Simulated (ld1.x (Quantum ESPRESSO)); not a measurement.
# A PAW potential for Cm, from input to tests, part 2 of 2

Aim: build the potential from the settings below, then test how well it stands in for the atom: other configurations, scattering, ghost states and the plane-wave cutoff that it needs.

ld1.x (Quantum ESPRESSO) 7.5; Wu–Cohen, scalar-relativistic. The steps go on from the part before.

## 6. Summary of results

What follows sums up all 2 parts.

```
                                                quantity                        value
                                                 cutoffs               not determined
                                            bound ghosts               not determined
                       largest miss of a reference level                  25 meV (5f)
                                     configuration tests  no usable energy difference
largest phase difference near zero energy, channels read                    0.011 rad
         lowest eigenvalue of the overlap (Bessel basis)                   -0.647 (s)
```

In words: The overlap operator is not positive definite in s, p, so a plane-wave run would break down once the basis is large enough. The test run broke off, so later configurations gave nothing; no test gave an energy difference. No cutoffs are read. Ghosts could not be judged. Near zero energy the phases of the channels with partial waves that could be evaluated agree within 0.011 rad.

Cost: the calculation behind this took 3.4 s (wall time) on one thread (processor not recorded).
